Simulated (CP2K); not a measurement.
# RbCl (SMILES [Cl][Rb]): PBE/DZVP-MOLOPT-SR-GTH (core potential)

Aim: the vertical ionisation energy of RbCl at PBE/DZVP-MOLOPT-SR-GTH (core potential), from 2 runs. 

The results are computed with CP2K 2026.2.

3 further runs of the same task are left out: 2 that didn't finish, 1 set aside as unsound or not needed.

## (1) The molecule

The species is RbCl (2 atoms), meant as a singlet with charge 0. As SMILES, `[Cl][Rb]`. The coordinates come from a PBE0-D4/def2-TZVP relaxation.

Bond lengths: Cl1–Rb2 2.844 Å.

## (2) A single-point energy at PBE/DZVP-MOLOPT-SR-GTH (core potential)

The input, calc.inp:

```
&GLOBAL
   PROJECT_NAME calc
   RUN_TYPE ENERGY
   PRINT_LEVEL MEDIUM
&END GLOBAL

&FORCE_EVAL
   METHOD Quickstep
   &DFT
      BASIS_SET_FILE_NAME BASIS_MOLOPT
      POTENTIAL_FILE_NAME GTH_POTENTIALS
      &QS
         METHOD GPW
         EPS_DEFAULT 1.0E-10
      &END QS
      &MGRID
         CUTOFF 400
         REL_CUTOFF 50
         NGRIDS 4
      &END MGRID
      &POISSON
         PERIODIC NONE
         POISSON_SOLVER MULTIPOLE
      &END POISSON
      &SCF
         SCF_GUESS ATOMIC
         EPS_SCF 1.0E-06
         MAX_SCF 150
         ADDED_MOS 10
         &DIAGONALIZATION
            ALGORITHM STANDARD
         &END DIAGONALIZATION
         &MIXING
            METHOD PULAY_MIXING
            ALPHA 0.4
            NBUFFER 4
         &END MIXING
      &END SCF
      &XC
         &XC_FUNCTIONAL PBE
         &END XC_FUNCTIONAL
      &END XC
      # extra output
      &PRINT
         &MOMENTS
            PERIODIC F
            REFERENCE COM
            MAX_MOMENT 1
         &END MOMENTS
         &MO ON
            ENERGIES T
            OCCUPATION_NUMBERS T
            NDIGITS 6
            &EACH
               QS_SCF 0
            &END EACH
            ADD_LAST NUMERIC
         &END MO
         &HIRSHFELD OFF
         &END HIRSHFELD
      &END PRINT
   &END DFT
   &SUBSYS
      &CELL
         ABC 9.4 9.4 12.2
         PERIODIC NONE
      &END CELL
      &COORD
         UNIT bohr
         Cl     0.0000000     0.0000000    -0.1218495
         Rb     0.0000000     0.0000000     5.2521158
      &END COORD
      &TOPOLOGY
         &CENTER_COORDINATES
         &END CENTER_COORDINATES
      &END TOPOLOGY
      &KIND Cl
         BASIS_SET DZVP-MOLOPT-SR-GTH-q7
         POTENTIAL GTH-PBE-q7
      &END KIND
      &KIND Rb
         BASIS_SET DZVP-MOLOPT-SR-GTH-q9
         POTENTIAL GTH-PBE-q9
      &END KIND
   &END SUBSYS
&END FORCE_EVAL
```

The run is started by

```
$ OMP_NUM_THREADS=1 cp2k.psmp -i calc.inp -o calc.out
```

What it wrote:

```text
CP2K| version string:                                       CP2K version 2026.2
[...]
 GLOBAL| Method name                                                        CP2K
[...]
 GLOBAL| Run type                                                         ENERGY
[...]
 DFT| Spin restricted Kohn-Sham (RKS) calculation                            RKS
 DFT| Multiplicity                                                             1
[...]
 DFT| Charge                                                                   0
[...]
 FUNCTIONAL| PBE:
 QS| Method:                                                                 GPW
[...]
 QS| Density cutoff [a.u.]:                                                200.0
[...]
 QS| Relative density cutoff [a.u.]:                                        25.0
[...]
                             - Atoms:                                          2
[...]
                             - Spherical basis functions:                     27
[...]
 Number of electrons:                                                         16
[...]
     1 NoMix/Diag. 0.40E+00    1.2     0.99649881       -39.0215378035 -3.90E+01
[...]
    20 Pulay/Diag. 0.40E+00    1.3     0.00000047       -39.1391445852 -1.27E-06
  *** SCF run converged in    20 steps ***
[...]
  Overlap energy of the core charge distribution:               0.00000000000000
  Self energy of the core charge distribution:                -80.34576398855805
  Core Hamiltonian energy:                                     18.13720321499320
  Hartree energy:                                              29.76874184979725
  Exchange-correlation energy:                                 -6.69932566142709
  Total energy:                                               -39.13914458519469
[...]
                     Mulliken Population Analysis
 #  Atom  Element  Kind  Atomic population                           Net charge
       1     Cl       1          7.613244                             -0.613244
       2     Rb       2          8.386756                              0.613244
 # Total charge                             16.000000                 -0.000000
[...]
  Dipole moment [Debye]
    X= -0.1526520E-10 Y= -0.1526851E-10 Z=  0.9766386E+01  Total=      9.7663861
 ENERGY| Total FORCE_EVAL ( QS ) energy [hartree]            -39.139144585194686
[...]
```

Run time: 26 s. Hardware: 1 thread of Arm Neoverse V2, shared host; peak memory 1.2 GiB.

## (3) The doublet cation

The input, job.inp:

```
&GLOBAL
   PROJECT_NAME job
   RUN_TYPE ENERGY
   PRINT_LEVEL MEDIUM
&END GLOBAL

&FORCE_EVAL
   METHOD QUICKSTEP
   &DFT
      BASIS_SET_FILE_NAME BASIS_MOLOPT
      POTENTIAL_FILE_NAME GTH_POTENTIALS
      CHARGE 1
      MULTIPLICITY 2
      UKS T
      &QS
         METHOD GPW
         EPS_DEFAULT 1.0E-10
      &END QS
      &MGRID
         CUTOFF 400
         REL_CUTOFF 50
         NGRIDS 4
      &END MGRID
      &POISSON
         PERIODIC NONE
         POISSON_SOLVER MULTIPOLE
      &END POISSON
      &SCF
         SCF_GUESS ATOMIC
         EPS_SCF 1.0E-06
         MAX_SCF 40
         &OT
            MINIMIZER CG
            PRECONDITIONER FULL_SINGLE_INVERSE
            LINESEARCH 3PNT
         &END OT
         &OUTER_SCF
            EPS_SCF 1.0E-06
            MAX_SCF 10
         &END OUTER_SCF
      &END SCF
      &XC
         &XC_FUNCTIONAL PBE
         &END XC_FUNCTIONAL
      &END XC
      &PRINT
         &MOMENTS
            PERIODIC F
            REFERENCE COM
            MAX_MOMENT 1
         &END MOMENTS
         &MO_CUBES
            NLUMO 5
            NHOMO -1
            WRITE_CUBE F
         &END MO_CUBES
         &HIRSHFELD OFF
         &END HIRSHFELD
      &END PRINT
   &END DFT
   &SUBSYS
      &CELL
         ABC 9.4 9.4 12.2
         PERIODIC NONE
      &END CELL
      &COORD
         UNIT bohr
         Cl     0.0000000     0.0000000    -0.1218495
         Rb     0.0000000     0.0000000     5.2521158
      &END COORD
      &TOPOLOGY
         &CENTER_COORDINATES
         &END CENTER_COORDINATES
      &END TOPOLOGY
      &KIND Cl
         BASIS_SET DZVP-MOLOPT-SR-GTH-q7
         POTENTIAL GTH-PBE-q7
      &END KIND
      &KIND Rb
         BASIS_SET DZVP-MOLOPT-SR-GTH-q9
         POTENTIAL GTH-PBE-q9
      &END KIND
   &END SUBSYS
&END FORCE_EVAL
```

The run is started by

```
$ OMP_NUM_THREADS=1 cp2k.psmp -i job.inp -o job.out
```

What it wrote:

```text
CP2K| version string:                                       CP2K version 2026.2
[...]
 GLOBAL| Method name                                                        CP2K
[...]
 GLOBAL| Run type                                                         ENERGY
[...]
 DFT| Spin unrestricted (spin-polarized) Kohn-Sham calculation               UKS
 DFT| Multiplicity                                                             2
[...]
 DFT| Charge                                                                   1
[...]
 FUNCTIONAL| PBE:
 QS| Method:                                                                 GPW
[...]
 QS| Density cutoff [a.u.]:                                                200.0
[...]
 QS| Relative density cutoff [a.u.]:                                        25.0
[...]
                             - Atoms:                                          2
[...]
                             - Spherical basis functions:                     27
[...]
 Number of electrons:                                                          8
[...]
     1 OT CG       0.64E-01    2.0     0.18586870       -37.3407041739 -3.73E+01
[...]
    12 OT CG       0.13E+00    2.1     0.00000089       -38.8277754655 -3.15E-11
  *** SCF run converged in    12 steps ***
[...]
  Overlap energy of the core charge distribution:               0.00000000000000
  Self energy of the core charge distribution:                -80.34576398855805
  Core Hamiltonian energy:                                     17.91571772378684
  Hartree energy:                                              30.02904965075505
  Exchange-correlation energy:                                 -6.42677885145872
  Total energy:                                               -38.82777546547489
[...]
                     Mulliken Population Analysis
 #  Atom  Element  Kind  Atomic population (alpha,beta) Net charge  Spin moment
       1     Cl       1         3.949516     2.949723     0.100761     0.999793
       2     Rb       2         4.050484     4.050277     0.899239     0.000207
 # Total charge and spin        8.000000     7.000000     1.000000     1.000000
[...]
  Dipole moment [Debye]
    X=  0.6120057E-05 Y= -0.7990964E-05 Z=  0.2825282E+01  Total=      2.8252824
[...]
 HOMO - LUMO gap [eV] :    0.399262
 ENERGY| Total FORCE_EVAL ( QS ) energy [hartree]            -38.827775465474886
[...]
```

Wall time 13 min (1 thread of Arm Neoverse V2, shared host); peak memory 1.1 GiB.

## (4) Summary of results

Level: PBE/DZVP-MOLOPT-SR-GTH (core potential).

| quantity | value |
| --- | --- |
| singlet RbCl: total energy | -39.13914 Eh |
| singlet RbCl: dipole moment | 9.77 D |
| singlet RbCl: HOMO energy | -4.43 eV |
| singlet RbCl: LUMO energy | -1.69 eV |
| singlet RbCl: HOMO–LUMO gap | 2.75 eV |
| doublet cation: total energy | -38.82778 Eh |
| doublet cation: HOMO energy (highest over α and β) | -12.99 eV |
| doublet cation: LUMO energy (lowest over α and β) | -12.59 eV |
| doublet cation: ⟨S²⟩ | 0.753 |
| vertical ionisation energy (to the doublet cation) | 8.473 eV |

The vertical ionisation energy comes to 8.47 eV (195 kcal/mol). The negative HOMO energy of the first species, 4.43 eV, lies 4.04 eV below that difference.
